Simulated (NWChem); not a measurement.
```csv
,SMILES,formula,geometry optimised at
A,C1CO[Si@H]1N,C2H7NOSi,B3LYP/6-31G* (spherical d)
B,C(#C)B,C2H3B,PBE0/def2-SVP
C,BrC(Cl)(F)Cl,CBrCl2F,PBE0/def2-SVP
D,CC(C)(C)O,C4H10O,PBE0/def2-SVP
```

### Question
Rank by dipole moment, lowest first, as NWChem gives it at M06-L/def2-SVP. Flexible species stand in one conformer each, which need not be the lowest.

### Answer
C (0.32 D), B (0.99 D), D (1.47 D), A (1.77 D)
